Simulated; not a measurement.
# MgH6: one candidate of a structure search, part 2 of 4

Where does this trial cell of MgH6 go when cell and atoms are let free?

DFT PBE, scalar-relativistic, plane waves, PAW. The steps go on from the part before.

## (3) Coarse relaxation

Input file input.yaml:

```yaml
crystal:
  lattice:
    - [3.22279764, 0.0, 0.0]
    - [-1.61139882, 2.79102463, 0.0]
    - [0.0, 0.0, 6.21069317]
  atoms:
    - { symbol: Mg, position: [0.0, 0.0, 0.0] }
    - { symbol: H, position: [0.66666667, 0.33333333, 0.71226207] }
    - { symbol: H, position: [0.66666667, 0.33333333, 0.28773793] }
    - { symbol: H, position: [0.0, 0.0, 0.5] }
    - { symbol: H, position: [0.52307873, 0.47692127, 0.0] }
    - { symbol: H, position: [0.52307873, 0.04615747, 0.0] }
    - { symbol: H, position: [0.95384253, 0.47692127, 0.0] }
basis:
  ecutwfc: 420
kpoints:
  mp_grid: { grid: [6, 6, 4] }
hamiltonian:
  xc: pbe
scf:
  occupations: { method: gaussian, width: 0.1 }
  lower_state_search: "off"
output:
  forces: true
  stress: true
  eigenvalues: true
relax:
  adjacent_minimum: "off"
  f_tol: 0.04
  max_steps: 70
  cell: { stress_tol: 0.4 }
```

Command:

```sh
$ dft run input.yaml --threads 1 --pin off --max-ram 2560MiB --backend cpu --events-out ev --progress --plain --runs-dir out
```

The program printed:

```text
Warning: RAYON_NUM_THREADS=1 ignored (pool sized by the plan → 1); use --threads N
Engine: dft, x86_64-unknown-linux-gnu
Pseudopotentials: kind: paw
Pseudopotential: Mg, paw, valence charge 10, recommended cutoff 420 eV (normal), Mg.paw
Pseudopotential: H, paw, valence charge 1, recommended cutoff 420 eV (normal), H.paw
Functional definition: PBE
  parameter kappa = 0.804
  parameter beta = 0.06672455060314922
  exchange = pbe_x(kappa = kappa, mu = beta*pi^2/3)
  correlation = pbe_c(beta = beta)
Crystal: 7 atoms, lattice volume = 55.865 Å³
Basis set: ecut = 420 eV, 1089 PW (Γ), exchange–correlation on 48×48×90 points (8 copies of the dense FFT grid, shifted against one another)
Bands: 15, of which v1, the nominal top of the filled ones, is band 8 counted from 1 (7 counted from 0)
Symmetry: 12 space group operations
Space group: P-6m2 (ITA 187), of the structure as read, at distance tolerance 3.8e-5 Å
k-points: 21 of 144 (time reversal used)
Non-local potential: Mg, projectors of the file, l = 0: 3, l = 1: 2, l = 2: 1
Non-local potential: H, projectors of the file, l = 0: 2, l = 1: 1
PAW form: soft (Blöchl's): semilocal exchange-correlation on the pseudo side does not see the compensation charge
PAW one-centre angular grid: Mg, 110 points (default); XC on 64 Gauss nodes
PAW one-centre angular grid: H, 110 points (default); XC on 64 Gauss nodes
Initial density: superposition of atomic densities (neutral atoms: chi_scale 0, normalization atom), corrected by the library's trained network
Initial wavefunctions: pseudopotential atomic-orbital guess
Functional: x = pbe(κ = 0.804, μ = 0.2195149727645171), c = pbe(β = 0.06672455060314922)
SCF iter   1: F=—  HF=-2008.748965 eV  |F-HF|=—  |Δ(HF+E_count)|=         —  Δρ=1.05e-2  dr2=2.78e-1  ethr=1.77e-3  ⟨swp⟩=5.7  Hψ=1845  notcnv=0  defer=9
preconditioner: auto → none  [insulator: Δε(μ)=0.136 eV  Ē_g=10.798 eV  σ=0.100 eV  W_gap=0.62  n_scr=4 (ndim 8)  ℏωp=14.1 eV  f_vac=0.004  D(μ)=1.81/eV (n_scr^D=10)  ε∞_Penn≈2.7]
SCF iter   2: F=—  HF=-2008.722198 eV  |F-HF|=—  |Δ(HF+E_count)|=   2.68e-2  Δρ=5.19e-3  dr2=3.61e-2  ethr=1.74e-3  ⟨swp⟩=1.7  Hψ=500  notcnv=0  defer=24
SCF iter   3: F=—  HF=-2008.722049 eV  |F-HF|=—  |Δ(HF+E_count)|=   1.49e-4  Δρ=2.06e-3  dr2=2.22e-3  ethr=2.25e-4  ⟨swp⟩=1.0  Hψ=270  notcnv=0  defer=40
SCF iter   4: F=—  HF=-2008.722859 eV  |F-HF|=—  |Δ(HF+E_count)|=   8.10e-4  Δρ=1.06e-3  dr2=2.04e-3  ethr=1.39e-5  ⟨swp⟩=2.1  Hψ=318  notcnv=0  defer=40
SCF iter   5: F=—  HF=-2008.722742 eV  |F-HF|=—  |Δ(HF+E_count)|=   1.17e-4  Δρ=5.11e-4  dr2=4.50e-4  ethr=1.27e-5  ⟨swp⟩=1.0  Hψ=270  notcnv=0  defer=40
SCF iter   6: F=—  HF=-2008.722709 eV  |F-HF|=—  |Δ(HF+E_count)|=   3.33e-5  Δρ=9.77e-5  dr2=1.10e-5  ethr=2.81e-6  ⟨swp⟩=1.0  Hψ=270  notcnv=0  defer=40
SCF iter   7: F=—  HF=-2008.722697 eV  |F-HF|=—  |Δ(HF+E_count)|=   1.18e-5  Δρ=1.22e-5  dr2=2.07e-7  ethr=6.86e-8  ⟨swp⟩=1.0  Hψ=271  notcnv=0  defer=40
SCF iter   8: F=-2008.722697 eV  HF=-2008.722697 eV  |F-HF|=6.36e-9  |Δ(HF+E_count)|=   2.49e-8  Δρ=2.66e-6  dr2=9.60e-9  ethr=6.25e-10  ⟨swp⟩=8.4  Hψ=1284  notcnv=0
SCF 1 converged in 8 iterations: F = -2008.722697 eV  dr2 = 9.60e-9
relax step   1: F+E_penalty+E_count = -2008.72269689 eV  Δ(F+E_penalty+E_count) = +0.000e0 eV  max|allowed force component| = 4.610e-1 eV/Å  Δτ_max = 0.0000 Å  P = +13.136 GPa  Ω = 55.865 Å³  (8 SCF iters, dr2 threshold 1.00e-7 eV, accepted)
Crystal: 7 atoms, lattice volume = 58.280 Å³
Basis set: ecut = 420 eV, 1147 PW (Γ), exchange–correlation on 48×48×90 points (8 copies of the dense FFT grid, shifted against one another)
Initial density: handed on by an earlier stage of this run
Initial wavefunctions: those handed on with the density
iter 1 solved again at ethr=2.35e-3 eV; its pass at ethr=3.10e-3 eV (dr2=3.75e-1 eV) is discarded
SCF iter   1: F=—  HF=-2009.743845 eV  |F-HF|=—  |Δ(HF+E_count)|=         —  Δρ=1.88e-2  dr2=3.76e-1  ethr=2.35e-3  ⟨swp⟩=1.0  Hψ=2182  notcnv=0
preconditioner: auto → LDOS  [metal: Δε(μ)=0.037 eV  Ē_g=10.293 eV  σ=0.100 eV  W_gap=0.20  n_scr=10 (ndim 8)  ℏωp=13.8 eV  f_vac=0.012  D(μ)=2.29/eV (n_scr^D=22)  β→1.0]
SCF iter   2: F=—  HF=-2009.702155 eV  |F-HF|=—  |Δ(HF+E_count)|=   4.17e-2  Δρ=3.97e-3  dr2=5.72e-3  ethr=2.35e-3  ⟨swp⟩=2.0  Hψ=407  notcnv=0  defer=1
SCF iter   3: F=—  HF=-2009.704992 eV  |F-HF|=—  |Δ(HF+E_count)|=   2.84e-3  Δρ=1.87e-3  dr2=2.11e-3  ethr=3.57e-5  ⟨swp⟩=1.7  Hψ=418  notcnv=0  defer=6
SCF iter   4: F=—  HF=-2009.705038 eV  |F-HF|=—  |Δ(HF+E_count)|=   4.61e-5  Δρ=2.24e-4  dr2=2.02e-5  ethr=1.32e-5  ⟨swp⟩=1.0  Hψ=292  notcnv=0  defer=6
SCF iter   5: F=—  HF=-2009.705039 eV  |F-HF|=—  |Δ(HF+E_count)|=   9.54e-7  Δρ=5.40e-5  dr2=1.34e-6  ethr=1.26e-7  ⟨swp⟩=2.3  Hψ=372  notcnv=0  defer=6
SCF iter   6: F=-2009.705039 eV  HF=-2009.705039 eV  |F-HF|=1.46e-7  |Δ(HF+E_count)|=   2.42e-8  Δρ=1.61e-5  dr2=1.26e-7  ethr=4.38e-9  ⟨swp⟩=7.0  Hψ=1549  notcnv=0
SCF 2 converged in 6 iterations: F = -2009.705039 eV  dr2 = 1.26e-7
relax step   2: F+E_penalty+E_count = -2009.70503864 eV  Δ(F+E_penalty+E_count) = -9.823e-1 eV  max|allowed force component| = 4.483e-1 eV/Å  Δτ_max = 0.0582 Å  P = +6.170 GPa  Ω = 58.280 Å³  energy of the carried Pulay correction = -2.971e-3 eV  (6 SCF iters, dr2 threshold 7.00e-7 eV, accepted)
Crystal: 7 atoms, lattice volume = 58.897 Å³
Basis set: ecut = 420 eV, 1117 PW (Γ), exchange–correlation on 48×48×90 points (8 copies of the dense FFT grid, shifted against one another)
iter 1 solved again at ethr=1.41e-3 eV; its pass at ethr=3.10e-3 eV (dr2=2.26e-1 eV) is discarded
SCF iter   1: F=—  HF=-2010.420356 eV  |F-HF|=—  |Δ(HF+E_count)|=         —  Δρ=1.47e-2  dr2=2.26e-1  ethr=1.41e-3  ⟨swp⟩=1.3  Hψ=2096  notcnv=0
preconditioner: auto → LDOS  [metal: Δε(μ)=0.129 eV  Ē_g=10.193 eV  σ=0.100 eV  W_gap=0.49  n_scr=8 (ndim 8)  ℏωp=13.7 eV  f_vac=0.015  D(μ)=2.06/eV (n_scr^D=22)  β→1.0]
SCF iter   2: F=—  HF=-2010.392968 eV  |F-HF|=—  |Δ(HF+E_count)|=   2.74e-2  Δρ=5.76e-3  dr2=3.29e-2  ethr=1.41e-3  ⟨swp⟩=2.0  Hψ=359  notcnv=0
SCF iter   3: F=—  HF=-2010.389892 eV  |F-HF|=—  |Δ(HF+E_count)|=   3.08e-3  Δρ=1.57e-3  dr2=2.15e-3  ethr=2.06e-4  ⟨swp⟩=1.0  Hψ=331  notcnv=0
SCF iter   4: F=—  HF=-2010.389640 eV  |F-HF|=—  |Δ(HF+E_count)|=   2.52e-4  Δρ=3.03e-4  dr2=6.65e-5  ethr=1.35e-5  ⟨swp⟩=1.0  Hψ=351  notcnv=0
SCF iter   5: F=—  HF=-2010.389624 eV  |F-HF|=—  |Δ(HF+E_count)|=   1.55e-5  Δρ=9.11e-5  dr2=2.51e-6  ethr=4.16e-7  ⟨swp⟩=2.5  Hψ=478  notcnv=0
SCF iter   6: F=-2010.389622 eV  HF=-2010.389622 eV  |F-HF|=3.22e-8  |Δ(HF+E_count)|=   2.23e-6  Δρ=2.08e-5  dr2=1.98e-7  ethr=4.38e-9  ⟨swp⟩=6.5  Hψ=1547  notcnv=0
SCF 3 converged in 6 iterations: F = -2010.389622 eV  dr2 = 1.98e-7
relax step   3: F+E_penalty+E_count = -2010.38962192 eV  Δ(F+E_penalty+E_count) = -6.846e-1 eV  max|allowed force component| = 5.262e-1 eV/Å  Δτ_max = 0.0627 Å  P = +2.433 GPa  Ω = 58.897 Å³  energy of the carried Pulay correction = -3.710e-3 eV  (6 SCF iters, dr2 threshold 7.00e-7 eV, accepted)
[... from here on, the SCF cycles and remarks between the steps are left out ...]
relax step   4: F+E_penalty+E_count = -2011.00518549 eV  Δ(F+E_penalty+E_count) = -6.156e-1 eV  max|allowed force component| = 7.410e-1 eV/Å  Δτ_max = 0.0708 Å  P = +0.595 GPa  Ω = 58.416 Å³  energy of the carried Pulay correction = -3.135e-3 eV  (7 SCF iters, dr2 threshold 7.00e-7 eV, accepted)
relax step   5: F+E_penalty+E_count = -2011.60428589 eV  Δ(F+E_penalty+E_count) = -5.991e-1 eV  max|allowed force component| = 7.888e-1 eV/Å  Δτ_max = 0.0819 Å  P = -0.920 GPa  Ω = 57.348 Å³  energy of the carried Pulay correction = -1.839e-3 eV  (8 SCF iters, dr2 threshold 7.00e-7 eV, accepted)
relax step   6: F+E_penalty+E_count = -2012.05201910 eV  Δ(F+E_penalty+E_count) = -4.477e-1 eV  max|allowed force component| = 5.742e-1 eV/Å  Δτ_max = 0.0785 Å  P = -1.328 GPa  Ω = 55.388 Å³  energy of the carried Pulay correction = +6.017e-4 eV  (6 SCF iters, dr2 threshold 7.00e-7 eV, accepted)
relax step   7: F+E_penalty+E_count = -2012.33552529 eV  Δ(F+E_penalty+E_count) = -2.835e-1 eV  max|allowed force component| = 2.733e-1 eV/Å  Δτ_max = 0.0509 Å  P = -0.807 GPa  Ω = 52.968 Å³  energy of the carried Pulay correction = +3.738e-3 eV  (7 SCF iters, dr2 threshold 7.00e-7 eV, accepted)
relax step   8: F+E_penalty+E_count = -2012.59339194 eV  Δ(F+E_penalty+E_count) = -2.579e-1 eV  max|allowed force component| = 2.641e-2 eV/Å  Δτ_max = 0.0149 Å  P = +0.102 GPa  Ω = 50.338 Å³  energy of the carried Pulay correction = +7.307e-3 eV  (6 SCF iters, dr2 threshold 7.00e-7 eV, accepted)
relax step   9: F+E_penalty+E_count = -2012.86434575 eV  Δ(F+E_penalty+E_count) = -2.710e-1 eV  max|allowed force component| = 3.641e-1 eV/Å  Δτ_max = 0.0271 Å  P = +2.064 GPa  Ω = 47.161 Å³  energy of the carried Pulay correction = +1.186e-2 eV  (6 SCF iters, dr2 threshold 7.00e-7 eV, accepted)
relax step  10: F+E_penalty+E_count = -2013.04310861 eV  Δ(F+E_penalty+E_count) = -1.788e-1 eV  max|allowed force component| = 6.410e-1 eV/Å  Δτ_max = 0.0532 Å  P = +4.154 GPa  Ω = 44.699 Å³  energy of the carried Pulay correction = +1.559e-2 eV  (6 SCF iters, dr2 threshold 7.00e-7 eV, accepted)
relax step  11: F+E_penalty+E_count = -2013.12261292 eV  Δ(F+E_penalty+E_count) = -7.950e-2 eV  max|allowed force component| = 7.109e-1 eV/Å  Δτ_max = 0.0752 Å  P = -1.681 GPa  Ω = 48.797 Å³  energy of the carried Pulay correction = +9.482e-3 eV  (6 SCF iters, dr2 threshold 7.00e-7 eV, accepted)
relax step  12: F+E_penalty+E_count = -2013.30919850 eV  Δ(F+E_penalty+E_count) = -1.866e-1 eV  max|allowed force component| = 1.189e0 eV/Å  Δτ_max = 0.1681 Å  P = -0.633 GPa  Ω = 47.682 Å³  energy of the carried Pulay correction = +1.110e-2 eV  (6 SCF iters, dr2 threshold 7.00e-7 eV, accepted)
relax step  13: F+E_penalty+E_count = -2013.65253872 eV  Δ(F+E_penalty+E_count) = -3.433e-1 eV  max|allowed force component| = 1.843e0 eV/Å  Δτ_max = 0.1933 Å  P = +1.268 GPa  Ω = 46.623 Å³  energy of the carried Pulay correction = +1.266e-2 eV  (6 SCF iters, dr2 threshold 7.00e-7 eV, accepted)
relax step  14: F+E_penalty+E_count = -2014.08928923 eV  Δ(F+E_penalty+E_count) = -4.368e-1 eV  max|allowed force component| = 1.931e0 eV/Å  Δτ_max = 0.1959 Å  P = +3.804 GPa  Ω = 46.210 Å³  energy of the carried Pulay correction = +1.328e-2 eV  (6 SCF iters, dr2 threshold 7.00e-7 eV, accepted)
relax step  15: F+E_penalty+E_count = -2014.50601974 eV  Δ(F+E_penalty+E_count) = -4.167e-1 eV  max|allowed force component| = 3.374e-1 eV/Å  Δτ_max = 0.1952 Å  P = +4.115 GPa  Ω = 48.369 Å³  energy of the carried Pulay correction = +1.010e-2 eV  (8 SCF iters, dr2 threshold 7.00e-7 eV, accepted)
relax step  16: F+E_penalty+E_count = -2014.73638289 eV  Δ(F+E_penalty+E_count) = -2.304e-1 eV  max|allowed force component| = 7.695e-2 eV/Å  Δτ_max = 0.1108 Å  P = +1.654 GPa  Ω = 53.380 Å³  energy of the carried Pulay correction = +3.193e-3 eV  (6 SCF iters, dr2 threshold 7.00e-7 eV, accepted)
relax step  17: F+E_penalty+E_count = -2014.70875667 eV  Δ(F+E_penalty+E_count) = +2.763e-2 eV  max|allowed force component| = 1.170e0 eV/Å  Δτ_max = 0.0111 Å  P = -1.515 GPa  Ω = 56.668 Å³  energy of the carried Pulay correction = -1.002e-3 eV  (5 SCF iters, dr2 threshold 7.00e-7 eV, rejected (line search))
relax step  18: F+E_penalty+E_count = -2014.74518208 eV  Δ(F+E_penalty+E_count) = -8.799e-3 eV  max|allowed force component| = 3.812e-1 eV/Å  Δτ_max = 0.0229 Å  P = +0.792 GPa  Ω = 55.210 Å³  energy of the carried Pulay correction = +8.271e-4 eV  (7 SCF iters, accepted)
relax step  19: F+E_penalty+E_count = -2014.72546369 eV  Δ(F+E_penalty+E_count) = +1.972e-2 eV  max|allowed force component| = 7.729e-1 eV/Å  Δτ_max = 0.0186 Å  P = -0.692 GPa  Ω = 56.241 Å³  energy of the carried Pulay correction = -4.711e-4 eV  (4 SCF iters, dr2 threshold 7.00e-7 eV, rejected (line search))
relax step  20: F+E_penalty+E_count = -2014.75008821 eV  Δ(F+E_penalty+E_count) = -4.906e-3 eV  max|allowed force component| = 2.878e-2 eV/Å  Δτ_max = 0.0119 Å  P = +0.235 GPa  Ω = 55.547 Å³  energy of the carried Pulay correction = +4.006e-4 eV  (6 SCF iters, accepted)
relax step  21: F+E_penalty+E_count = -2014.75080665 eV  Δ(F+E_penalty+E_count) = -7.184e-4 eV  max|allowed force component| = 3.528e-3 eV/Å  Δτ_max = 0.0079 Å  P = +0.031 GPa  Ω = 55.816 Å³  energy of the carried Pulay correction = +6.078e-5 eV  (5 SCF iters, dr2 threshold 4.76e-7 eV, accepted)
relax step  22: F+E_penalty+E_count = -2014.88417365 eV  Δ(F+E_penalty+E_count) = -1.334e-1 eV  max|allowed force component| = 1.151e-1 eV/Å  Δτ_max = 0.0000 Å  P = +1.616 GPa  Ω = 55.816 Å³  stress off target by 2.63e0 GPa  SCF on the basis re-selected at this cell (its energy is not comparable with the rows above)  (6 SCF iters)
relax step  23: F+E_penalty+E_count = -2014.90202618 eV  Δ(F+E_penalty+E_count) = -1.785e-2 eV  max|allowed force component| = 5.693e-2 eV/Å  Δτ_max = 0.0070 Å  P = +0.756 GPa  Ω = 57.262 Å³  energy of the carried Pulay correction = -1.989e-3 eV  (5 SCF iters, dr2 threshold 7.00e-7 eV, accepted)
relax step  24: F+E_penalty+E_count = -2014.90867833 eV  Δ(F+E_penalty+E_count) = -6.652e-3 eV  max|allowed force component| = 5.672e-3 eV/Å  Δτ_max = 0.0254 Å  P = +0.008 GPa  Ω = 59.170 Å³  energy of the carried Pulay correction = -4.553e-3 eV  (6 SCF iters, dr2 threshold 7.00e-7 eV, accepted)
iter 1 solved again at ethr=1.22e-7 eV; its pass at ethr=3.10e-3 eV (dr2=1.95e-5 eV) is discarded
SCF iter   1: F=—  HF=-2014.912372 eV  |F-HF|=—  |Δ(HF+E_count)|=         —  Δρ=3.93e-4  dr2=5.20e-6  ethr=1.22e-7  ⟨swp⟩=3.2  Hψ=2633  notcnv=0
preconditioner: auto → LDOS  [metal: Δε(μ)=0.054 eV  Ē_g=11.089 eV  σ=0.100 eV  W_gap=0.28  n_scr=8 (ndim 8)  ℏωp=13.7 eV  f_vac=0.030  D(μ)=2.74/eV (n_scr^D=20)  β→1.0]
SCF iter   2: F=—  HF=-2014.913956 eV  |F-HF|=—  |Δ(HF+E_count)|=   1.58e-3  Δρ=1.37e-5  dr2=7.32e-8  ethr=3.25e-8  ⟨swp⟩=2.0  Hψ=398  notcnv=0
SCF iter   3: F=—  HF=-2014.913955 eV  |F-HF|=—  |Δ(HF+E_count)|=   9.33e-7  Δρ=6.72e-6  dr2=1.64e-8  ethr=2.80e-11  ⟨swp⟩=6.6  Hψ=1485  notcnv=0
SCF iter   4: F=—  HF=-2014.913955 eV  |F-HF|=—  |Δ(HF+E_count)|=   5.21e-9  Δρ=3.07e-6  dr2=6.34e-9  ethr=2.80e-11  ⟨swp⟩=4.0  Hψ=881  notcnv=0
SCF iter   5: F=-2014.913955 eV  HF=-2014.913955 eV  |F-HF|=5.61e-9  |Δ(HF+E_count)|=   3.97e-9  Δρ=1.66e-6  dr2=1.48e-9  ethr=2.80e-11  ⟨swp⟩=4.0  Hψ=814  notcnv=0
SCF 25 converged in 5 iterations: F = -2014.913955 eV  dr2 = 1.48e-9
relax step  25: F+E_penalty+E_count = -2014.91395519 eV  Δ(F+E_penalty+E_count) = -5.277e-3 eV  max|allowed force component| = 8.973e-3 eV/Å  Δτ_max = 0.0000 Å  P = +0.061 GPa  Ω = 59.170 Å³  stress off target by 1.77e-1 GPa  SCF on the basis re-selected at this cell (its energy is not comparable with the rows above)  (5 SCF iters)
basis re-selected at this cell: Δ(F+E_penalty+E_count) = -5.277e-3 eV, ΔP = +0.053 GPa vs the last step (what re-selecting the basis moved, of the pressure what is left beyond the Pulay correction that the steps carried, after the strain that the cell walked since its last selection, with what the two solves' SCF thresholds leave and, on support functions, any second-order correction that the steps lacked; it is no measure of the basis error at this ecutwfc). This SCF's stress stands 1.77e-1 GPa from its target on what of the cell is left free (relax.cell.stress_tol is 4.00e-1 GPa) and its largest allowed force component is 8.97e-3 eV/Å (relax.f_tol is 4.00e-2 eV/Å): within both
SCF converged after 5 iterations
Free energy (F): -2014.913955 eV
Harris-Foulkes:  -2014.913955 eV  (|F-HF|=5.61e-9)
Internal energy: -2014.900258 eV  (E = F + TS)
E sigma→0 (E₀):  -2014.907106 eV
Entropy (-TS):   -0.013697 eV (-1.957 meV/atom)
Fermi energy:    1.211839 eV
--- Per-component energies (eV) ---
  E_band       = -421.264768
  E_kinetic    = 153.007123
  E_local      = -1931.890472  (includes V_loc(G=0)·N_el)
  E_nonlocal   = 104.022341
  E_hartree    = 694.418320
  E_xc         = -80.240475
  E_vxc        = -103.589403  (∫ρ·V_xc dr)
  E_paw        = -295.263111  (= ΣΔE_a)
  E_vpaw       = -31.645315  (= ΣTr[D̂ρ^β])
  E_aug_tail   = -0.006545  (compensation charges beyond the density's cutoff)
  E_ewald      = -658.947438
  E_smearing   = -0.013697  (= −TS)
  E_closure    = -0.000000  (closes the sum)
  Σ components = -2014.913955   (vs F -2014.913955, Δ=0.00e0)
--- Forces (eV/Å), atoms counted from 1 ---
  atom   1  Mg     0.00000000    -0.00000000     0.00000000
  atom   2  H     -0.00000000     0.00000000    -0.00897307
  atom   3  H     -0.00000000     0.00000000     0.00897307
  atom   4  H     -0.00000000    -0.00000000     0.00000000
  atom   5  H      0.00206396    -0.00119163     0.00000000
  atom   6  H     -0.00000000     0.00238326     0.00000000
  atom   7  H     -0.00206396    -0.00119163     0.00000000
  max |Σ_I F_I| component: 3.97e-17 eV/Å
--- Stress (GPa, compression-positive) ---
        0.003411      -0.000000       0.000000
       -0.000000       0.003411       0.000000
        0.000000       0.000000       0.176815
  P = ⅓ Tr σ = 0.0612 GPa (0.612 kbar)
--- Band table (eV; the first three rows and the last of 21) ---
  k-point 0: bands = ["-74.2075", "-40.9900", "-40.9900", "-40.9050", "-8.3984", "-4.1088", "-0.7211", "1.8769", "1.8769", "5.4781", "6.2962", "6.2962", "7.7412", "12.6967", "13.0092"]
  k-point 1: bands = ["-74.2075", "-40.9899", "-40.9899", "-40.9068", "-8.0129", "-4.6247", "-0.6349", "2.0411", "2.0411", "4.2480", "6.8467", "6.8467", "9.2472", "10.7546", "12.1156"]
  k-point 2: bands = ["-74.2074", "-40.9898", "-40.9898", "-40.9087", "-7.4342", "-5.3710", "-0.5226", "2.2201", "2.2201", "3.8934", "7.9094", "7.9094", "8.4829", "9.4529", "9.8387"]
  k-point 20: bands = ["-74.2074", "-40.9906", "-40.9904", "-40.9086", "-6.6024", "-4.6396", "-1.6224", "-0.8884", "-0.0731", "4.5086", "7.4395", "8.7479", "10.0724", "10.0932", "11.7458"]
--- Relaxed structure (23 steps of the walk, 21 accepted, 2 SCFs on fresh bases) ---
  F+E_penalty+E_count = -2014.91395519 eV   max|allowed force component| = 8.973e-3 eV/Å   (the final SCF, on the basis selected at the relaxed cell)
  cell:  # Å, volume = 59.1696 Å³
    - [4.256812274451298, -1.7319020236821278e-33, 0.0]
    - [-2.128406137225649, 3.68650756881624, 0.0]
    - [0.0, 0.0, 3.770500820969452]
  atoms:
    - { symbol: Mg, position: [-4.8778318843196035e-17, 5.248251271426264e-17, 9.97544205783306e-21] }
    - { symbol: H, position: [0.6666666666666666, 0.3333333333333334, 0.6016437203173248] }
    - { symbol: H, position: [0.6666666666666666, 0.3333333333333334, 0.39835627968267495] }
    - { symbol: H, position: [-4.8778318843196035e-17, 5.248251271426264e-17, 0.5] }
    - { symbol: H, position: [0.43475258949448703, 0.5652474105055133, 9.97544205783306e-21] }
    - { symbol: H, position: [0.4347525894944869, -0.1304948210110261, 9.97544205783306e-21] }
    - { symbol: H, position: [1.1304948210110262, 0.5652474105055133, 9.97544205783306e-21] }
```

It took 83 s on 1 thread of AMD EPYC (Zen 3), shared host; peak memory 0.34 GiB.

Relaxation path:

```
step  E - E(step 1) (eV/cell)  largest force component (eV/Å)  pressure (GPa)  volume (Å³)
   1                   0.0000                          0.4610           13.14        55.86
   2                  -0.9823                          0.4483            6.17        58.28
   3                  -1.6669                          0.5262            2.43        58.90
   4                  -2.2825                          0.7410            0.59        58.42
   5                  -2.8816                          0.7888           -0.92        57.35
   6                  -3.3293                          0.5742           -1.33        55.39
   7                  -3.6128                          0.2733           -0.81        52.97
   8                  -3.8707                          0.0264            0.10        50.34
   9                  -4.1416                          0.3641            2.06        47.16
  10                  -4.3204                          0.6410            4.15        44.70
  11                  -4.3999                          0.7109           -1.68        48.80
  12                  -4.5865                          1.1886           -0.63        47.68
  13                  -4.9298                          1.8427            1.27        46.62
  14                  -5.3666                          1.9310            3.80        46.21
  15                  -5.7833                          0.3374            4.12        48.37
  16                  -6.0137                          0.0770            1.65        53.38
  17                  -5.9861                          1.1703           -1.52        56.67
  18                  -6.0225                          0.3812            0.79        55.21
  19                  -6.0028                          0.7729           -0.69        56.24
  20                  -6.0274                          0.0288            0.23        55.55
  21                  -6.0281                          0.0035            0.03        55.82
  22                  -6.1615                          0.1151            1.62        55.82
  23                  -6.1793                          0.0569            0.76        57.26
  24                  -6.1860                          0.0057            0.01        59.17
  25                  -6.1913                          0.0090            0.06        59.17
```

Step 1 is the start. Steps 22, 25 each repeat the geometry before them on a plane-wave basis chosen anew, so the energy can jump there without any move. Steps 17, 19 were tried and not accepted.

|  | before | after | change |
| --- | --- | --- | --- |
| a (Å) | 3.223 | 4.257 | +32.1 % |
| b (Å) | 3.223 | 4.257 | +32.1 % |
| c (Å) | 6.211 | 3.771 | -39.3 % |
| volume (Å³/atom) | 7.98 | 8.45 | +5.9 % |
| shortest distance (Å) | 1.388 | 0.766 | -44.8 % |
| space group (0.01 Å) | P-6m2 | P-6m2 | same |

The run keeps the 12 symmetry operations of the start, so it could not have lowered the symmetry.

(Part 2 of 4 ends here.)
